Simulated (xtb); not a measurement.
**[B4NH5]+ (closo-2-NB4 (H on N)): levels of theory compared**

Wanted: a comparison of 3 runs (GFN2-xTB, GFN0-xTB, GFN1-xTB) of [B4NH5]+ (closo-2-NB4 (H on N)). 

The calculation is run with xtb 6.7.1.

3 further runs of the same task are left out: 3 set aside as unsound or not needed.

### 1 The system as given

[B4NH5]+ has 10 atoms, charge +1, and is taken as a doublet. The coordinates come from a GFN2-xTB relaxation. That shape belongs to the parent species and isn't relaxed for this state.

Bond lengths: N1–B2 1.655 Å, N1–B3 1.501 Å, B2–B3 1.735 Å, N1–B4 1.500 Å, B2–B4 1.555 Å, N1–B5 1.655 Å, B3–B5 1.555 Å, B4–B5 1.735 Å, N1–H6 1.011 Å, B2–H7 1.163 Å, B3–H8 1.167 Å, B4–H9 1.167 Å, B5–H10 1.163 Å. Some angles: N1–B2–B3 52.5°, N1–B2–B4 55.6°, B3–B2–B4 99.1°, B2–N1–B3 66.5°, B2–N1–B4 58.8°, B2–N1–B5 67.2°, B3–N1–B4 113.2°, B3–N1–B5 58.8°, B4–N1–B5 66.5°, N1–B3–B2 61.0°.

### 2 Energy and forces at GFN2-xTB (run 1)

Input file start.xyz:

```xyz
10
closo-2-NB4 (H on N)
N      0.08761000     0.46870000     0.56897000
B      0.59551000    -0.92977000    -0.15517000
B      0.70539000     0.68387000    -0.78181000
B     -0.72542000    -0.78941000     0.65310000
B     -0.74587000     0.12762000    -0.82001000
H      0.20835000     1.10731000     1.34324000
H      1.62504000    -1.47087000    -0.13766000
H      1.58423000     1.41931000    -1.00377000
H     -1.50969000    -1.02279000     1.48564000
H     -1.82515000     0.40603000    -1.15253000
```

The run is started by

```sh
xtb start.xyz --chrg 1 --uhf 1 --gfn 2 --grad | tee out.txt
```

The program printed:

```text
* xtb version 6.7.1
[...]
          :  # basis functions                  25          :
[...]
          :  # electrons                        21          :
[...]
          :  Hamiltonian                  GFN2-xTB          :
[...]
          :  net charge                          1          :
          :  unpaired electrons                  1          :
[...]
   *** convergence criteria satisfied after 14 iterations ***
[...]
         ::                     SUMMARY                     ::
         :::::::::::::::::::::::::::::::::::::::::::::::::::::
         :: total energy              -9.904158680407 Eh    ::
         :: gradient norm              0.051534732088 Eh/a0 ::
         :: HOMO-LUMO gap              4.079513573424 eV    ::
         ::.................................................::
         :: SCC energy               -10.041216634673 Eh    ::
         :: -> isotropic ES            0.139585075502 Eh    ::
         :: -> anisotropic ES         -0.005626859642 Eh    ::
         :: -> anisotropic XC          0.002445559961 Eh    ::
         :: -> dispersion             -0.003954161223 Eh    ::
         :: repulsion energy           0.137057954267 Eh    ::
         :: add. restraining           0.000000000000 Eh    ::
         :: total charge               1.000000000000 e     ::
         :::::::::::::::::::::::::::::::::::::::::::::::::::::
[...]
        11        1.0000           -0.5828020             -15.8588 (HOMO)
        12                         -0.4328826             -11.7793 (LUMO)
[...]
     #   Z          covCN         q      C6AA      α(0)
     1   7 N        4.141    -0.138    23.969     7.271
     2   5 B        4.509     0.189    19.540     7.122
     3   5 B        3.694     0.208    19.077     7.073
     4   5 B        3.693     0.208    19.075     7.073
     5   5 B        4.509     0.189    19.539     7.122
     6   1 H        0.860     0.214     1.039     1.597
     7   1 H        0.941     0.046     2.362     2.403
     8   1 H        0.940     0.018     2.762     2.598
     9   1 H        0.940     0.018     2.762     2.598
    10   1 H        0.941     0.047     2.361     2.402
[...]
     #   Z sym  total        # sym  WBO       # sym  WBO       # sym  WBO
 ---------------------------------------------------------------------------
     1   7 N    3.638 --     6 H    0.915     4 B    0.844     3 B    0.842
                             2 B    0.504     5 B    0.503
     2   5 B    3.363 --     7 H    0.941     4 B    0.847     5 B    0.543
                             1 N    0.504     3 B    0.487
     3   5 B    3.310 --     8 H    0.981     5 B    0.848     1 N    0.842
                             2 B    0.487     4 B    0.116
     4   5 B    3.310 --     9 H    0.981     2 B    0.847     1 N    0.844
                             5 B    0.487     3 B    0.116
     5   5 B    3.363 --    10 H    0.941     3 B    0.848     2 B    0.543
                             1 N    0.503     4 B    0.487
     6   1 H    0.954 --     1 N    0.915
     7   1 H    0.998 --     2 B    0.941
     8   1 H    1.000 --     3 B    0.981
[...]
molecular dipole:
                 x           y           z       tot (Debye)
 q only:       -0.016      -0.083      -0.102
   full:        0.091       0.488       0.591       1.962
molecular quadrupole (traceless):
[...]
          | TOTAL ENERGY               -9.904158680407 Eh   |
          | GRADIENT NORM               0.051534732088 Eh/α |
          | HOMO-LUMO GAP               4.079513573424 eV   |
           -------------------------------------------------
[...]
```

Standard error:

```text
normal termination of xtb
```

It took 0.025 s on 1 thread of AMD EPYC 9R45 (Zen 5), shared host.

### 3 Energy and gradient at GFN0-xTB (run 2)

Input file in.coord:

```
$coord angs
     0.0876100     0.4687000     0.5689700  N
     0.5955100    -0.9297700    -0.1551700  B
     0.7053900     0.6838700    -0.7818100  B
    -0.7254200    -0.7894100     0.6531000  B
    -0.7458700     0.1276200    -0.8200100  B
     0.2083500     1.1073100     1.3432400  H
     1.6250400    -1.4708700    -0.1376600  H
     1.5842300     1.4193100    -1.0037700  H
    -1.5096900    -1.0227900     1.4856400  H
    -1.8251500     0.4060300    -1.1525300  H
$end
```

The run is started by

```sh
xtb in.coord --gfn 0 --grad -c 1 -u 1 --json --parallel 1 | tee run.log
```

The program printed:

```text
* xtb version 6.7.1
[...]
          :  # basis functions                  30          :
[...]
          :  # electrons                        21          :
[...]
 Zeroth order Hamiltonian       ...        0 min,  0.000 sec ( 15.403%)
[...]
         ::                     SUMMARY                     ::
         :::::::::::::::::::::::::::::::::::::::::::::::::::::
         :: total energy              -9.098047737822 Eh    ::
         :: gradient norm              0.081051355609 Eh/a0 ::
         :: HOMO-LUMO gap              3.071853578429 eV    ::
         ::.................................................::
         :: H0 energy                -10.591754091954 Eh    ::
         :: repulsion energy           0.179248296086 Eh    ::
         :: electrostat energy         1.356548647195 Eh    ::
         :: -> Gsolv                   0.000000000000 Eh    ::
         ::    -> Gsasa                0.000000000000 Eh    ::
         ::    -> Gshift               0.000000000000 Eh    ::
         :: dispersion energy         -0.001856945268 Eh    ::
         :: short-range corr.         -0.040233643881 Eh    ::
         :: add. restraining           0.000000000000 Eh    ::
         :: total charge               1.000000000000 e     ::
         :::::::::::::::::::::::::::::::::::::::::::::::::::::
[...]
        11        1.0000           -0.3536312              -9.6228 (HOMO)
        12                         -0.2407427              -6.5509 (LUMO)
[...]
     #   Z          covCN         q      C6AA      α(0)
     1   7 N        4.141    -0.156    22.783     7.147
     2   5 B        4.509    -0.074    35.585     9.514
     3   5 B        3.694    -0.023    34.573     9.407
     4   5 B        3.693    -0.023    34.577     9.408
     5   5 B        4.509    -0.074    35.581     9.514
     6   1 H        0.860     0.277     0.787     1.390
     7   1 H        0.941     0.280     0.769     1.371
     8   1 H        0.940     0.257     0.851     1.442
     9   1 H        0.940     0.257     0.850     1.442
    10   1 H        0.941     0.280     0.769     1.371
[...]
     #   Z sym  total        # sym  WBO       # sym  WBO       # sym  WBO
 ---------------------------------------------------------------------------
     1   7 N    3.322 --     6 H    0.914     4 B    0.786     3 B    0.785
                             2 B    0.415     5 B    0.414
     2   5 B    3.100 --     7 H    0.876     4 B    0.841     5 B    0.506
                             3 B    0.436     1 N    0.415
     3   5 B    3.113 --     8 H    0.896     5 B    0.842     1 N    0.785
                             2 B    0.436     4 B    0.130
     4   5 B    3.113 --     9 H    0.896     2 B    0.841     1 N    0.786
                             5 B    0.435     3 B    0.130
     5   5 B    3.099 --    10 H    0.876     3 B    0.842     2 B    0.506
                             4 B    0.435     1 N    0.414
     6   1 H    0.961 --     1 N    0.914
     7   1 H    0.896 --     2 B    0.876
     8   1 H    0.901 --     3 B    0.896
[...]
          | TOTAL ENERGY               -9.098047737822 Eh   |
          | GRADIENT NORM               0.081051355609 Eh/α |
          | HOMO-LUMO GAP               3.071853578429 eV   |
           -------------------------------------------------
[...]
```

Standard error:

```text
normal termination of xtb
```

Wall time 0.025 s (1 thread of AMD EPYC 9R45 (Zen 5), shared host).

### 4 Energy and gradient at GFN1-xTB (run 3)

Input file struc.xyz:

```xyz
10
closo-2-NB4 (H on N)
N      0.087610     0.468700     0.568970
B      0.595510    -0.929770    -0.155170
B      0.705390     0.683870    -0.781810
B     -0.725420    -0.789410     0.653100
B     -0.745870     0.127620    -0.820010
H      0.208350     1.107310     1.343240
H      1.625040    -1.470870    -0.137660
H      1.584230     1.419310    -1.003770
H     -1.509690    -1.022790     1.485640
H     -1.825150     0.406030    -1.152530
```

The run is started by

```sh
xtb struc.xyz --grad --chrg 1 -u 1 --gfn 1 -P 1 > struc.out
```

The program printed:

```text
* xtb version 6.7.1
[...]
          :  # basis functions                  30          :
[...]
          :  # electrons                        21          :
[...]
          :  Hamiltonian                  GFN1-xTB          :
[...]
          :  net charge                          1          :
          :  unpaired electrons                  1          :
[...]
   *** convergence criteria satisfied after 9 iterations ***
[...]
         ::                     SUMMARY                     ::
         :::::::::::::::::::::::::::::::::::::::::::::::::::::
         :: total energy             -10.934816059989 Eh    ::
         :: gradient norm              0.092460738333 Eh/a0 ::
         :: HOMO-LUMO gap              3.884610311328 eV    ::
         ::.................................................::
         :: SCC energy               -11.117101349127 Eh    ::
         :: -> electrostatic           0.114041105918 Eh    ::
         :: repulsion energy           0.185264521145 Eh    ::
         :: dispersion energy         -0.002979232006 Eh    ::
         :: halogen bond corr.         0.000000000000 Eh    ::
         :: add. restraining           0.000000000000 Eh    ::
         :: total charge               1.000000000000 e     ::
         :::::::::::::::::::::::::::::::::::::::::::::::::::::
[...]
        11        1.0000           -0.6099707             -16.5981 (HOMO)
        12                         -0.4672139             -12.7135 (LUMO)
[...]
     #   Z sym  total        # sym  WBO       # sym  WBO       # sym  WBO
 ---------------------------------------------------------------------------
     1   7 N    3.488 --     6 H    0.855     4 B    0.810     3 B    0.809
                             2 B    0.481     5 B    0.480
     2   5 B    3.298 --     7 H    0.908     4 B    0.849     5 B    0.523
                             1 N    0.481     3 B    0.472
     3   5 B    3.254 --     8 H    0.955     5 B    0.850     1 N    0.809
                             2 B    0.472     4 B    0.124
     4   5 B    3.254 --     9 H    0.955     2 B    0.849     1 N    0.810
                             5 B    0.472     3 B    0.124
     5   5 B    3.298 --    10 H    0.908     3 B    0.850     2 B    0.523
                             1 N    0.480     4 B    0.472
     6   1 H    0.919 --     1 N    0.855
     7   1 H    0.994 --     2 B    0.908
     8   1 H    0.993 --     3 B    0.955
[...]
          | TOTAL ENERGY              -10.934816059989 Eh   |
          | GRADIENT NORM               0.092460738333 Eh/α |
          | HOMO-LUMO GAP               3.884610311328 eV   |
           -------------------------------------------------
[...]
```

Standard error:

```text
normal termination of xtb
```

It took 0.025 s on 1 thread of AMD EPYC 9R45 (Zen 5), shared host.

### 5 All runs side by side

```csv
run,level,energy (Eh),HOMO energy (eV),LUMO energy (eV),dispersion energy (kJ/mol),wall time
1,GFN2-xTB,-9.904159,-15.86,-11.78,-10.38,0.025 s
2,GFN0-xTB,-9.098048,-9.62,-6.55,-4.88,0.025 s
3,GFN1-xTB,-10.934816,-16.60,-12.71,-7.82,0.025 s
```

### 6 Outcome

```
                          quantity         value
               run 3: total energy  -10.93482 Eh
run 3: HOMO energy (partly filled)     -16.60 eV
                run 3: LUMO energy     -12.71 eV
          run 3: dispersion energy  -7.82 kJ/mol
   run 3: largest force on an atom    2.387 eV/Å
```

In words: Force-field and semi-empirical energies have zeros of their own, so their totals don't compare. All runs together took 0.075 s, the longest 0.025 s.
